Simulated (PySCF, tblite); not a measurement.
# C6H11OPSe: geometry, infrared bands and NMR shifts

What infrared bands and NMR shifts should C6H11OPSe (`C/C=C\[P@H](=[Se])CC(C)=O`) show?

Computed with tblite 0.8.0 and PySCF 2.14.0, with density-fitted response routines of our own, on a single molecule in the gas phase. Atoms count from 0, in the outputs and in this text.

**1. Starting geometry**

20 atoms, charge 0, multiplicity 1; geometry from: force field or distance geometry start.

Bonds of the start (Å): C0–C1 1.46, C1–C2 1.33, C2–P3 1.81, P3–Se4 2.09, P3–C5 1.80, C5–C6 1.47, C6–C7 1.52, C6–O8 1.22, C0–H9 1.12, C0–H10 1.11, C0–H11 1.10, C1–H12 1.09, C2–H13 1.10, P3–H14 1.42, C5–H15 1.13, C5–H16 1.10, C7–H17 1.14, C7–H18 1.10, C7–H19 1.09.

**2. Geometry optimisation with GFN2-xTB**

Job settings and geometry (Å):

```
{"job": {"kind": "relax", "xc": "GFN2-xTB", "basis": "xTB"}, "charge": 0, "multiplicity": 1}
C     -3.341100     0.666900    -0.673200
C     -2.844300    -0.623000    -0.205400
C     -1.572600    -0.823300     0.119000
P     -0.322500     0.474600    -0.005900
Se    -0.470600     1.819000    -1.601800
C      1.237600    -0.381300     0.260300
C      2.441900     0.351100    -0.165800
C      3.774700    -0.339100     0.050700
O      2.385300     1.459200    -0.661200
H     -4.450900     0.638900    -0.537100
H     -2.951800     1.524700    -0.081300
H     -3.133100     0.761400    -1.745700
H     -3.537200    -1.450600    -0.089800
H     -1.291100    -1.827500     0.460700
H     -0.533600     1.331900     1.103300
H      1.345200    -0.582600     1.363000
H      1.208400    -1.316600    -0.320800
H      3.561000    -1.408000    -0.289000
H      3.921100    -0.387300     1.139000
H      4.568300     0.122200    -0.531900
```

On the command line:

```console
> OMP_NUM_THREADS=1 python probes_run.py task.json out
```

The driver reads the jobs from task.json and runs them one after another.

The program printed:

```text
step      E/eV     max force
  0    -766.76563    2.836
  1    -766.98985    2.832
  2    -767.06000    1.512
  3    -767.12469    0.741
  4    -767.19157    0.414
  5    -767.21511    0.371
  6    -767.23314    0.293
  7    -767.24488    0.272
  8    -767.25983    0.347
  9    -767.27154    0.269
 10    -767.27993    0.213
 11    -767.28539    0.155
 12    -767.29043    0.187
 13    -767.29560    0.188
 14    -767.30090    0.194
 15    -767.30686    0.222
 16    -767.31540    0.319
 17    -767.32863    0.403
 18    -767.34686    0.445
 19    -767.36744    0.367
 20    -767.38570    0.259
 21    -767.39939    0.273
 22    -767.41146    0.260
 23    -767.42096    0.214
 24    -767.42667    0.514
 25    -767.43243    0.191
 26    -767.43707    0.221
 27    -767.44290    0.235
 28    -767.44658    0.174
 29    -767.45001    0.136
 30    -767.45256    0.128
 31    -767.45628    0.150
 32    -767.46128    0.166
 33    -767.46693    0.170
 34    -767.47166    0.177
 35    -767.47611    0.201
 36    -767.48184    0.211
 37    -767.48938    0.234
 38    -767.49767    0.258
 39    -767.50476    0.270
 40    -767.51059    0.206
 41    -767.51682    0.223
 42    -767.52431    0.216
 43    -767.52861    0.604
 44    -767.53601    0.158
 45    -767.53999    0.151
 46    -767.54402    0.126
 47    -767.54633    0.125
 48    -767.55012    0.123
 49    -767.55325    0.122
 50    -767.55616    0.100
 51    -767.55876    0.100
 52    -767.56122    0.140
 53    -767.56323    0.133
 54    -767.56506    0.120
 55    -767.56690    0.126
 56    -767.56901    0.129
 57    -767.57148    0.135
 58    -767.57452    0.133
 59    -767.57723    0.163
 60    -767.58000    0.125
 61    -767.58176    0.080
 62    -767.58276    0.074
 63    -767.58347    0.068
 64    -767.58418    0.067
 65    -767.58485    0.058
 66    -767.58541    0.082
 67    -767.58590    0.064
 68    -767.58636    0.052
 69    -767.58674    0.044
 70    -767.58703    0.044
 71    -767.58734    0.051
 72    -767.58771    0.048
 73    -767.58814    0.044
 74    -767.58852    0.037
 75    -767.58882    0.035
 76    -767.58906    0.035
 77    -767.58929    0.038
 78    -767.58956    0.041
 79    -767.58994    0.046
 80    -767.59051    0.071
 81    -767.59134    0.089
 82    -767.59241    0.084
 83    -767.59365    0.073
 84    -767.59499    0.089
 85    -767.59643    0.109
 86    -767.59790    0.112
 87    -767.59940    0.072
 88    -767.60047    0.069
 89    -767.60125    0.069
 90    -767.60234    0.070
 91    -767.60360    0.105
 92    -767.60506    0.125
 93    -767.60719    0.111
 94    -767.60940    0.155
 95    -767.61219    0.160
 96    -767.61413    0.169
 97    -767.61656    0.114
 98    -767.61829    0.110
 99    -767.61986    0.085
100    -767.62098    0.088
101    -767.62266    0.098
102    -767.62402    0.101
103    -767.62532    0.104
104    -767.62645    0.107
105    -767.62770    0.122
106    -767.62939    0.135
107    -767.63176    0.130
108    -767.63514    0.134
109    -767.63670    0.150
110    -767.63941    0.145
111    -767.63804    0.274
112    -767.64211    0.102
113    -767.64305    0.145
114    -767.64391    0.073
115    -767.64469    0.088
116    -767.64523    0.064
117    -767.64593    0.054
118    -767.64654    0.049
119    -767.64729    0.060
120    -767.64793    0.085
121    -767.64858    0.076
122    -767.64917    0.054
123    -767.64977    0.062
124    -767.65017    0.054
125    -767.65086    0.050
126    -767.65129    0.047
127    -767.65160    0.088
128    -767.65193    0.071
129    -767.65232    0.053
130    -767.65282    0.057
131    -767.65306    0.036
132    -767.65337    0.041
133    -767.65364    0.040
134    -767.65397    0.044
135    -767.65429    0.054
136    -767.65464    0.064
137    -767.65502    0.066
138    -767.65557    0.047
139    -767.65589    0.050
140    -767.65626    0.049
141    -767.65655    0.067
142    -767.65682    0.044
143    -767.65719    0.057
144    -767.65752    0.060
145    -767.65811    0.055
146    -767.65873    0.056
147    -767.65949    0.069
148    -767.66044    0.084
149    -767.66171    0.102
150    -767.66325    0.120
151    -767.66461    0.151
152    -767.66638    0.068
153    -767.66798    0.104
154    -767.66987    0.107
155    -767.67202    0.113
156    -767.67365    0.098
157    -767.67448    0.197
158    -767.67559    0.112
159    -767.67670    0.074
160    -767.67824    0.111
161    -767.67907    0.044
162    -767.67999    0.070
163    -767.68068    0.050
164    -767.68135    0.067
165    -767.68197    0.057
166    -767.68256    0.054
167    -767.68315    0.069
168    -767.68376    0.053
169    -767.68431    0.075
170    -767.68478    0.049
171    -767.68505    0.059
172    -767.68520    0.049
173    -767.68532    0.052
174    -767.68542    0.035
175    -767.68552    0.027
176    -767.68562    0.029
177    -767.68577    0.038
178    -767.68597    0.045
179    -767.68624    0.042
180    -767.68652    0.040
181    -767.68675    0.030
182    -767.68688    0.021
183    -767.68696    0.021
184    -767.68705    0.020
185    -767.68715    0.020
186    -767.68725    0.024
187    -767.68734    0.022
188    -767.68743    0.025
189    -767.68754    0.025
190    -767.68771    0.028
191    -767.68794    0.030
192    -767.68819    0.031
193    -767.68839    0.028
194    -767.68855    0.022
195    -767.68868    0.025
196    -767.68879    0.021
197    -767.68889    0.018
198    -767.68897    0.020
199    -767.68905    0.023
200    -767.68910    0.018
201    -767.68913    0.026
202    -767.68918    0.020
203    -767.68923    0.011
204    -767.68928    0.012
205    -767.68932    0.011
206    -767.68935    0.014
207    -767.68937    0.014
208    -767.68940    0.012
209    -767.68942    0.011
210    -767.68944    0.014
211    -767.68946    0.011
212    -767.68948    0.008
```

Relaxation path: (not every step is listed)

```tsv
step	energy from step 0 (eV)	largest force (eV/Å)
0	0.0000	2.8364
1	-0.2242	2.8324
2	-0.2944	1.5117
3	-0.3591	0.7406
4	-0.4259	0.4141
5	-0.4495	0.3706
6	-0.4675	0.2933
7	-0.4792	0.2719
8	-0.4942	0.3466
27	-0.6773	0.2348
46	-0.7784	0.1262
65	-0.8192	0.0582
84	-0.8294	0.0887
103	-0.8597	0.1044
122	-0.8835	0.0542
141	-0.8909	0.0669
160	-0.9126	0.1110
179	-0.9206	0.0422
198	-0.9233	0.0205
207	-0.9237	0.0139
208	-0.9238	0.0121
209	-0.9238	0.0110
210	-0.9238	0.0139
211	-0.9238	0.0114
212	-0.9239	0.0075
```

Close pairs (by a distance rule), those that changed most:

```tsv
bond	before (Å)	after (Å)	change (Å)
C7–H17	1.142	1.092	-0.050
P3–C5	1.799	1.846	+0.046
C5–C6	1.473	1.515	+0.042
C5–H15	1.126	1.092	-0.034
C0–H9	1.118	1.090	-0.028
C0–C1	1.459	1.483	+0.024
P3–H14	1.418	1.394	-0.023
C0–H10	1.113	1.090	-0.022
```

The end geometry stands in the next job.

**3. Vibrational analysis with GFN2-xTB**

Job settings and geometry (Å):

```
{"job": {"kind": "ir", "xc": "GFN2-xTB", "basis": "xTB"}, "charge": 0, "multiplicity": 1}
C     -3.202159     0.850081    -0.646642
C     -2.842693    -0.508785    -0.172467
C     -1.598141    -0.925699     0.032169
P     -0.148770     0.091885    -0.325450
Se     0.290569     0.396967    -2.341567
C      1.216629    -0.736717     0.599315
C      2.301261     0.319392     0.649499
C      3.469877     0.080098    -0.250830
O      2.151163     1.303329     1.330138
H     -3.762866     1.384884     0.120110
H     -2.308391     1.419361    -0.903211
H     -3.837198     0.780032    -1.528930
H     -3.669552    -1.182576     0.019299
H     -1.380898    -1.939715     0.345728
H     -0.298519     1.242401     0.447999
H      0.863204    -0.972304     1.605421
H      1.517296    -1.640757     0.066264
H      3.100923     0.041175    -1.277594
H      3.937623    -0.875610    -0.024388
H      4.195493     0.883239    -0.157596
```

The program printed:

```text
mode    cm-1     km/mol
  1      38.4      1.48
  2      50.8      6.20
  3      76.9     12.32
  4      87.7      0.63
  5     114.1      0.51
  6     124.8      2.01
  7     153.0      1.83
  8     169.1      1.65
  9     204.8      4.09
 10     236.7      6.24
 11     358.1      1.26
 12     374.0      2.47
 13     459.0      4.49
 14     506.8     15.48
 15     528.1     15.54
 16     553.6      2.49
 17     692.0     15.08
 18     729.7     43.82
 19     746.1    123.38
 20     754.8     30.05
 21     822.1    207.24
 22     845.8      4.66
 23     902.3     56.76
 24     907.1     42.23
 25     960.1     80.72
 26     978.6     11.72
 27     988.6      8.65
 28    1026.6      1.63
 29    1059.6      5.74
 30    1071.4      7.92
 31    1124.5     44.61
 32    1188.2    238.80
 33    1202.1      3.67
 34    1295.4      1.50
 35    1363.6     54.04
 36    1386.8      9.88
 37    1392.5     19.24
 38    1436.3      9.36
 39    1445.8      6.72
 40    1447.6      5.71
 41    1459.9     14.95
 42    1664.3     53.42
 43    1752.4    305.51
 44    2242.1    173.92
 45    2956.5      3.50
 46    2968.2      7.45
 47    2985.0      0.18
 48    2999.8      8.56
 49    3003.7     23.52
 50    3020.5      2.65
 51    3022.4      8.65
 52    3028.5      5.07
 53    3044.0     45.90
 54    3062.2      6.53
```

Which atoms move in the most intense modes:

```tsv
cm⁻¹	km/mol	atoms
746	123.4	H14 27 %, H16 20 %, C5 18 %, P3 15 %
822	207.2	H14 72 %
902	56.8	H12 38 %, H13 17 %, H14 10 %
960	80.7	H15 25 %, H17 24 %, C7 13 %
1188	238.8	C6 55 %, H19 12 %
1364	54.0	H17 34 %, H18 29 %, C7 20 %, H19 16 %
1752	305.5	C6 61 %, O8 37 %
2242	173.9	H14 97 %
```

**4. Nuclear shieldings: PBE0/pcSseg-1**

The job, as its differences from that of step 3:

```diff
@@ -1,2 +1,2 @@
-{"job": {"kind": "ir", "xc": "GFN2-xTB", "basis": "xTB"}, "charge": 0, "multiplicity": 1}
+{"job": {"kind": "nmr", "xc": "PBE0", "basis": "pcSseg-1"}, "charge": 0, "multiplicity": 1}
 C     -3.202159     0.850081    -0.646642
```

Method: GIAO PBE0/pcSseg-1 NMR shielding, non-relativistic, gas phase.

The program printed:

```text
coarse grid: 77200 points
cycle   1  E = -3052.1320104279  dE =  3.175e-01  |g| = 1.052e+00  |ddm| = 4.237e+00
cycle   2  E = -3051.7162097593  dE =  4.158e-01  |g| = 1.701e+00  |ddm| = 2.884e+00
cycle   3  E = -3052.2767290134  dE = -5.605e-01  |g| = 3.793e-01  |ddm| = 2.293e+00
cycle   4  E = -3052.3024100098  dE = -2.568e-02  |g| = 7.937e-02  |ddm| = 3.310e-01
cycle   5  E = -3052.3037383971  dE = -1.328e-03  |g| = 2.931e-02  |ddm| = 9.540e-02
cycle   6  E = -3052.3039128233  dE = -1.744e-04  |g| = 8.177e-03  |ddm| = 3.381e-02
cycle   7  E = -3052.3039276293  dE = -1.481e-05  |g| = 2.704e-03  |ddm| = 1.031e-02
cycle   8  E = -3052.3039293287  dE = -1.699e-06  |g| = 8.117e-04  |ddm| = 3.143e-03
final grid: 162552 points
cycle   9  E = -3052.3039076645  dE =  3.052e-07  |g| = 1.538e-03  |ddm| = 5.018e-03
cycle  10  E = -3052.3039059121  dE =  1.752e-06  |g| = 3.038e-03  |ddm| = 5.490e-03
cycle  11  E = -3052.3039082935  dE = -2.381e-06  |g| = 1.635e-04  |ddm| = 3.603e-03
cycle  12  E = -3052.3039082993  dE = -5.749e-09  |g| = 3.909e-05  |ddm| = 1.997e-04
cycle  13  E = -3052.3039082996  dE = -2.815e-10  |g| = 9.155e-06  |ddm| = 4.657e-05
converged SCF energy = -3052.3039082996

GIAO shielding tensors (ppm)
atom      isotropic    diamagn.    paramagn.     s11        s22        s33       span
  0 C      164.374     250.777     -86.403    151.230    166.369    175.523     24.292
  1 C       30.690     254.976    -224.287    -92.175     20.674    163.571    255.745
  2 C       55.811     267.200    -211.389    -48.269     76.262    139.440    187.709
  3 P      320.089     967.999    -647.910    239.643    285.618    435.006    195.363
  4 Se    2135.265    3002.269    -867.004   2047.940   2086.333   2271.522    223.582
  5 C      135.284     260.935    -125.651    113.865    141.832    150.155     36.290
  6 C      -20.850     250.854    -271.703   -111.948    -53.798    103.197    215.145
  7 C      147.424     252.062    -104.638    118.365    134.382    189.525     71.160
  8 O     -329.497     402.198    -731.695   -903.767   -424.044    339.321   1243.087
  9 H       29.771      28.296       1.475     26.298     26.611     36.406     10.108
 10 H       28.595      31.696      -3.101     22.758     28.494     34.531     11.773
 11 H       29.585      27.369       2.216     26.139     26.895     35.721      9.582
 12 H       24.871      29.821      -4.950     23.001     24.202     27.409      4.407
 13 H       25.834      33.986      -8.153     22.890     25.496     29.115      6.224
 14 H       24.060      32.120      -8.060     18.536     22.407     31.237     12.701
 15 H       28.719      34.153      -5.434     25.130     26.834     34.194      9.064
 16 H       28.735      34.640      -5.904     25.958     28.954     31.293      5.334
 17 H       28.478      30.194      -1.716     24.561     27.765     33.110      8.549
 18 H       29.344      27.938       1.406     26.120     28.179     33.732      7.613
 19 H       29.525      27.032       2.493     26.258     26.761     35.557      9.299
```

Run time: 65 s. Hardware: 1 thread of Arm Neoverse V1, shared host; peak memory 1.1 GiB.

The references, computed at this level on geometries of the same kind, shield at (ppm): ¹H TMS 31.72, ¹³C TMS 186.9, ¹⁷O H2O 336.1, ³¹P H3PO4 318.4, ⁷⁷Se Me2Se 1758. Their shielding less the atom's gives the shift. The references are single molecules in the gas phase, so shifts against H2O, NH3, PH3, H3PO4 or CFCl3 are not on the usual liquid scales and can be off by tens of ppm. Atoms listed in one row are averaged.

```tsv
atoms	environment	σ (ppm)	δ (ppm)
C6	ketone carbonyl carbon	-20.8	207.8
C1	alkene CH	30.7	156.2
C2	alkene CH	55.8	131.1
C5	sp3 CH2 bonded to P, α to a carbonyl	135.3	51.6
C7	methyl carbon α to a carbonyl	147.4	39.5
C0	allylic methyl carbon	164.4	22.6
H14	hydrogen on a phosphorus bonded to 2 C, Se	24.06	7.66
H12	hydrogen on an alkene CH	24.87	6.85
H13	hydrogen on an alkene CH	25.83	5.88
H15	hydrogen on an sp3 CH2 bonded to P, α to a carbonyl	28.72	3.00
H16	hydrogen on an sp3 CH2 bonded to P, α to a carbonyl	28.74	2.98
H17, H18, H19	hydrogen on a methyl carbon α to a carbonyl	29.12	2.60
H9, H10, H11	hydrogen on an allylic methyl carbon	29.32	2.40
P3	phosphorus bonded to 2 C, Se, H	320.1	-1.7
Se4	selenium bonded to P	2135	-377
O8	ketone oxygen	-329.5	665.6
```

Charges from the same density, by scheme (e):

```tsv
atoms	Mulliken	IAO	Hirshfeld	ESP fit
C0	-0.25	-0.43	-0.11	-0.13
C1	-0.14	-0.08	-0.01	-0.06
C2	-0.37	-0.42	-0.11	-0.28
P3	0.46	0.89	0.30	0.00
Se4	-0.42	-0.56	-0.29	-0.26
C5	-0.41	-0.53	-0.12	-0.37
C6	0.13	0.40	0.17	0.58
C7	-0.25	-0.48	-0.13	-0.53
O8	-0.35	-0.42	-0.23	-0.47
```

Mayer bond orders: C0–C1 1.08, C1–C2 1.91, C2–P3 0.89, P3–Se4 1.54, P3–C5 0.90, C5–C6 0.95, C6–C7 1.01, C6–O8 2.01.

**5. Results**

| quantity | value |
| --- | --- |
| strongest single infrared mode (GFN2-xTB) | 1752 cm⁻¹, 306 km/mol |
| zero-point energy (GFN2-xTB) | 95.8 kcal/mol |
| ¹³C shifts against TMS (PBE0/pcSseg-1) | 207.8, 156.2, 131.1, 51.6, 39.5, 22.6 ppm |
| ¹H shifts against TMS (PBE0/pcSseg-1, means over atoms taken as alike) | 7.66, 6.85, 5.88, 3.00, 2.98, 2.60, 2.40 ppm |
| ³¹P shifts against H3PO4 (PBE0/pcSseg-1) | -1.7 ppm |
| ⁷⁷Se shifts against Me2Se (PBE0/pcSseg-1) | -377 ppm |
| ¹⁷O shifts against H2O (PBE0/pcSseg-1) | 665.6 ppm |

**Reading.** Relaxing lowered the energy by 0.924 eV in 212 steps; the close pair that moved most is C7–H17, from 1.142 to 1.092 Å. No mode is imaginary among the 54: a minimum at this level. The strongest single mode, at 1752 cm⁻¹, moves mainly C6 and O8. GFN2-xTB is a fitted tight-binding method: band positions and strengths are rough. Its intensities can rank the bands wrongly. The most deshielded carbon is C6 (ketone carbonyl carbon), at 207.8 ppm: the double bond to the heteroatom, with no lone-pair donor beside it, deshields it most. At PBE0/pcSseg-1: The widest tensor belongs to O8: span 1243 ppm, with a paramagnetic part of -732 ppm. Spin-orbit coupling is left out, which matters for shieldings and couplings at and beside the heavy atoms.
